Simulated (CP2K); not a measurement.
# AM1 run of C5H10O2 (valeric acid)

What is the energy difference between two shapes of C5H10O2 (valeric acid) at AM1? 

The calculation is run with CP2K 2026.2.

1 further run of the same task is left out (it didn't finish).

### Step 1. The molecule

The species is C5H10O2 (17 atoms), meant as a singlet with charge 0. SMILES: `CCCCC(=O)O`. The coordinates come from a GFN2-xTB relaxation. This is one conformer, not always the lowest.

Bond lengths: C1–C2 1.523 Å, C2–C3 1.527 Å, C3–C4 1.527 Å, C4–C5 1.507 Å, C5–O6 1.201 Å, C5–O7 1.342 Å, C1–H8 1.087 Å, C1–H9 1.087 Å, C1–H10 1.088 Å, C2–H11 1.091 Å, C2–H12 1.093 Å, C3–H13 1.092 Å, C3–H14 1.091 Å, C4–H15 1.091 Å, C4–H16 1.094 Å, O7–H17 0.970 Å. Some angles: C1–C2–C3 111.6°, C2–C3–C4 112.0°, C3–C4–C5 112.2°, C4–C5–O6 126.2°, C4–C5–O7 111.5°, O6–C5–O7 122.3°, C1–C2–H11 109.4°, C1–C2–H12 109.4°, C3–C2–H11 109.1°, C3–C2–H12 109.4°.

### Step 2. Energy and gradient at AM1

File calc.inp:

```
&GLOBAL
   PROJECT_NAME calc
   RUN_TYPE ENERGY_FORCE
   PRINT_LEVEL MEDIUM
&END GLOBAL

&FORCE_EVAL
   METHOD Quickstep
   &DFT
      CHARGE 0
      MULTIPLICITY 1
      &QS
         METHOD AM1
         EPS_DEFAULT 1.0E-10
         &SE
            &COULOMB
               CUTOFF [angstrom] 50
               RC_RANGE [angstrom] 0
            &END COULOMB
            &EXCHANGE
               CUTOFF [angstrom] 50
               RC_RANGE [angstrom] 0
            &END EXCHANGE
         &END SE
      &END QS
      ! isolated system
      &POISSON
         PERIODIC NONE
         POISSON_SOLVER ANALYTIC
      &END POISSON
      ! SCF settings
      &SCF
         SCF_GUESS ATOMIC
         EPS_SCF 1.0E-06
         MAX_SCF 150
         ADDED_MOS 8
         &DIAGONALIZATION
            ALGORITHM STANDARD
         &END DIAGONALIZATION
         &MIXING
            METHOD DIRECT_P_MIXING
            ALPHA 0.4
         &END MIXING
      &END SCF
      &PRINT
         &MOMENTS
            PERIODIC F
            REFERENCE COM
            MAX_MOMENT 1
         &END MOMENTS
         &MO ON
            ENERGIES T
            OCCUPATION_NUMBERS T
            NDIGITS 6
            &EACH
               QS_SCF 0
            &END EACH
            ADD_LAST NUMERIC
         &END MO
         &HIRSHFELD OFF
         &END HIRSHFELD
      &END PRINT
   &END DFT
   &SUBSYS
      &CELL
         ABC [angstrom] 15 13.6 15
         PERIODIC NONE
      &END CELL
      &COORD
         C     -1.435380    -0.710130     1.914310
         C     -0.783200     0.121770     0.817370
         C     -0.271190    -0.755100    -0.323200
         C      0.351780     0.073340    -1.444770
         C      1.658370     0.701500    -1.031750
         O      2.418400     0.279530    -0.203200
         O      1.910710     1.817580    -1.732800
         H     -0.721410    -1.417720     2.329000
         H     -1.791530    -0.070630     2.718290
         H     -2.281580    -1.268450     1.519040
         H      0.052720     0.683790     1.237580
         H     -1.508480     0.839830     0.426170
         H     -1.097290    -1.342110    -0.729570
         H      0.481500    -1.444260     0.063160
         H     -0.321650     0.862830    -1.781080
         H      0.571460    -0.566050    -2.304540
         H      2.766780     2.194300    -1.474020
      &END COORD
      &TOPOLOGY
         &CENTER_COORDINATES
         &END CENTER_COORDINATES
      &END TOPOLOGY
   &END SUBSYS
   &PRINT
      &FORCES ON
      &END FORCES
   &END PRINT
&END FORCE_EVAL
```

Command:

```bash
$ OMP_NUM_THREADS=1 cp2k.psmp calc.inp > calc.out
```

Output:

```text
CP2K| version string:                                       CP2K version 2026.2
[...]
 GLOBAL| Method name                                                        CP2K
[...]
 GLOBAL| Run type                                                   ENERGY_FORCE
[...]
                             - Atoms:                                         17
[...]
                             - Spherical basis functions:                     38
[...]
 Number of electrons:                                                         42
[...]
     1 P_Mix/Diag. 0.40E+00    0.0     0.72909930       -39.9930590303 -4.00E+01
[...]
    17 DIIS/Diag.  0.16E-06    0.0     0.00000024       -52.1871769361 -2.86E-12
  *** SCF run converged in    17 steps ***
  Core-core repulsion energy [eV]:                           4190.65307511345145
  Core Hamiltonian energy [eV]:                             -2257.31216162353894
  Two-electron integral energy [eV]:                        -6706.85243497809188
  Electronic energy [eV]:                                   -5610.73837911258488
  Total energy [eV]:                                        -1420.08530399913298
  Atomic reference energy [eV]:                              1415.05374469194680
  Heat of formation [kcal/mol]:                              -116.03052326548305
[...]
 SE_DIPOLE| Moment [Debye]          1.11193869      -0.26812407       0.91275091
 SE_DIPOLE| Derivative [a.u.]       0.00000000       0.00000000       0.00000000
 ENERGY| Total FORCE_EVAL ( QS ) energy [hartree]            -52.187176936133071
 FORCES| Atomic forces [hartree/bohr]
 FORCES|   Atom     x               y               z               |f|
 FORCES|      1  1.16298533E-02  1.22894463E-02 -2.10059968E-02   2.69728731E-02
 FORCES|      2 -4.39255153E-03 -2.62234020E-02 -7.39757616E-04   2.65990331E-02
 FORCES|      3  2.23632115E-03  2.84383882E-02  1.77046463E-03   2.85810707E-02
 FORCES|      4  1.79657599E-03 -4.68547782E-03  2.09090738E-02   2.15028080E-02
 FORCES|      5 -6.27355900E-02 -8.87662410E-03 -3.37219602E-02   7.17754785E-02
 FORCES|      6  5.44698820E-02 -1.50211274E-02  4.74818421E-02   7.38046587E-02
 FORCES|      7  1.30614798E-02  2.24082504E-02 -8.83699174E-03   2.74011745E-02
 FORCES|      8  1.49414063E-02 -1.37507520E-02  7.56908646E-03   2.16707147E-02
 FORCES|      9 -6.32356184E-03  1.41161380E-02  1.47698799E-02   2.13869618E-02
 FORCES|     10 -1.61721612E-02 -1.03709117E-02 -8.68361154E-03   2.10831619E-02
 FORCES|     11  1.63295656E-02  1.03381347E-02  7.93185832E-03   2.08912929E-02
 FORCES|     12 -1.31958389E-02  1.23745634E-02 -6.99864258E-03   1.93969323E-02
 FORCES|     13 -1.50389996E-02 -9.72432342E-03 -8.35640906E-03   1.97626807E-02
[...]
```

Wall time 0.24 s (1 thread of Arm Neoverse V2, shared host).

### Step 3. The distorted shape

File mol.inp:

```
&GLOBAL
  PROJECT_NAME mol
  RUN_TYPE ENERGY_FORCE
  PRINT_LEVEL MEDIUM
&END GLOBAL

&FORCE_EVAL
  METHOD Quickstep
  &DFT
    CHARGE 0
    MULTIPLICITY 1
    &QS
      METHOD AM1
      EPS_DEFAULT 1.0E-10
      &SE
        &COULOMB
          CUTOFF [angstrom] 50
          RC_RANGE [angstrom] 0
        &END COULOMB
        &EXCHANGE
          CUTOFF [angstrom] 50
          RC_RANGE [angstrom] 0
        &END EXCHANGE
      &END SE
    &END QS
    &POISSON
      PERIODIC NONE
      POISSON_SOLVER ANALYTIC
    &END POISSON
    &SCF
      SCF_GUESS ATOMIC
      EPS_SCF 1.0E-06
      MAX_SCF 150
      ADDED_MOS 8
      &DIAGONALIZATION
        ALGORITHM STANDARD
      &END DIAGONALIZATION
      &MIXING
        METHOD DIRECT_P_MIXING
        ALPHA 0.4
      &END MIXING
    &END SCF
    &PRINT
      &MOMENTS
        PERIODIC F
        REFERENCE COM
        MAX_MOMENT 1
      &END MOMENTS
      &MO ON
        ENERGIES T
        OCCUPATION_NUMBERS T
        NDIGITS 6
        &EACH
          QS_SCF 0
        &END EACH
        ADD_LAST NUMERIC
      &END MO
      &HIRSHFELD OFF
      &END HIRSHFELD
    &END PRINT
  &END DFT
  &SUBSYS
    &CELL
      ABC [angstrom] 15.2 13.7 15.1
      PERIODIC NONE
    &END CELL
    &COORD
      C     -1.509672    -0.731785     2.040951
      C     -0.884702     0.255901     0.904303
      C     -0.171190    -0.877972    -0.196787
      C      0.303679    -0.024205    -1.413154
      C      1.624615     0.546163    -1.137503
      O      2.313638     0.219344    -0.351051
      O      1.844554     1.814446    -1.803356
      H     -0.725171    -1.410741     2.348486
      H     -1.812001     0.040509     2.702371
      H     -2.384306    -1.179114     1.397630
      H      0.029833     0.801392     1.322947
      H     -1.346736     0.742508     0.516969
      H     -1.135498    -1.243921    -0.764817
      H      0.591552    -1.437636    -0.021578
      H     -0.255699     0.958943    -1.827844
      H      0.579510    -0.581887    -2.382710
      H      2.773104     2.305236    -1.486562
    &END COORD
    &TOPOLOGY
      &CENTER_COORDINATES
      &END CENTER_COORDINATES
    &END TOPOLOGY
  &END SUBSYS
  &PRINT
    &FORCES ON
    &END FORCES
  &END PRINT
&END FORCE_EVAL
```

Command:

```bash
$ OMP_NUM_THREADS=1 cp2k.psmp -i mol.inp > mol.out 2>&1
```

Output:

```text
CP2K| version string:                                       CP2K version 2026.2
[...]
 GLOBAL| Method name                                                        CP2K
[...]
 GLOBAL| Run type                                                   ENERGY_FORCE
[...]
                             - Atoms:                                         17
[...]
                             - Spherical basis functions:                     38
[...]
 Number of electrons:                                                         42
[...]
     1 P_Mix/Diag. 0.40E+00    0.0     0.69345155       -39.9010904442 -3.99E+01
[...]
    18 DIIS/Diag.  0.12E-06    0.0     0.00000018       -51.9157339901 -3.00E-12
  *** SCF run converged in    18 steps ***
  Core-core repulsion energy [eV]:                           4168.51747931725004
  Core Hamiltonian energy [eV]:                             -2257.98360942778027
  Two-electron integral energy [eV]:                        -6646.46567137843249
  Electronic energy [eV]:                                   -5581.21644511699651
  Total energy [eV]:                                        -1412.69896579974716
  Atomic reference energy [eV]:                              1415.05374469194680
  Heat of formation [kcal/mol]:                                54.30249557949338
[...]
 SE_DIPOLE| Moment [Debye]          0.94009772       0.28935526       0.19813490
 SE_DIPOLE| Derivative [a.u.]       0.00000000       0.00000000       0.00000000
 ENERGY| Total FORCE_EVAL ( QS ) energy [hartree]            -51.915733990109999
 FORCES| Atomic forces [hartree/bohr]
 FORCES|   Atom     x               y               z               |f|
 FORCES|      1 -2.90875468E-04  4.13061429E-02 -1.08046806E-01   1.15673654E-01
 FORCES|      2  3.14910970E-01 -3.52784909E-01  2.05694810E-01   5.15690280E-01
 FORCES|      3 -1.59052638E-01  1.54281650E-01 -7.62251922E-02   2.34330640E-01
 FORCES|      4 -1.50104924E-02  3.05787969E-02 -4.90291252E-02   5.97011961E-02
 FORCES|      5 -1.99695349E-01  1.70400580E-01 -2.36319221E-01   3.53215748E-01
 FORCES|      6  2.65201747E-01 -1.01760243E-01  2.60856607E-01   3.85659543E-01
 FORCES|      7  5.65712443E-02 -6.97775555E-03  3.43590387E-02   6.65547766E-02
 FORCES|      8  2.29886759E-03 -1.22996326E-02  8.87027520E-03   1.53377814E-02
 FORCES|      9 -1.85523922E-02  7.80940934E-03  3.96646403E-02   4.44799036E-02
 FORCES|     10  2.17352522E-02  9.78561003E-04  3.27732920E-02   3.93378627E-02
 FORCES|     11 -7.80896140E-03 -7.94948160E-03  2.30648398E-03   1.13795432E-02
 FORCES|     12 -2.71628263E-01  2.67077932E-01 -2.16135613E-01   4.37980751E-01
 FORCES|     13  2.22200231E-02 -1.43369329E-02  3.04585876E-02   4.03361207E-02
[...]
```

Wall time 0.22 s (1 thread of Arm Neoverse V2, shared host).

### Step 4. Summary of results

At AM1:

| quantity | value |
| --- | --- |
| first shape: total energy | -52.18718 Eh |
| first shape: dipole moment | 1.46 D |
| first shape: HOMO energy | -11.36 eV |
| first shape: LUMO energy | 1.26 eV |
| first shape: HOMO–LUMO gap | 12.62 eV |
| first shape: heat of formation at this unrelaxed shape | -116.0 kcal/mol |
| first shape: largest force on an atom | 3.795 eV/Å |
| distorted shape: total energy | -51.91573 Eh |
| distorted shape: dipole moment | 1.00 D |
| distorted shape: HOMO energy | -10.92 eV |
| distorted shape: LUMO energy | 1.56 eV |
| distorted shape: HOMO–LUMO gap | 12.48 eV |
| distorted shape: heat of formation at this unrelaxed shape | 54.3 kcal/mol |
| distorted shape: largest force on an atom | 26.518 eV/Å |
| energy change with the atoms displaced | 7.386 eV |

With the atoms displaced the energy rises by 7.39 eV (713 kJ/mol). The first shape isn't relaxed at this level, so the change isn't measured from a minimum. The largest force (first shape) is 3.80 eV/Å: the shape isn't a stationary point for this species at this level.
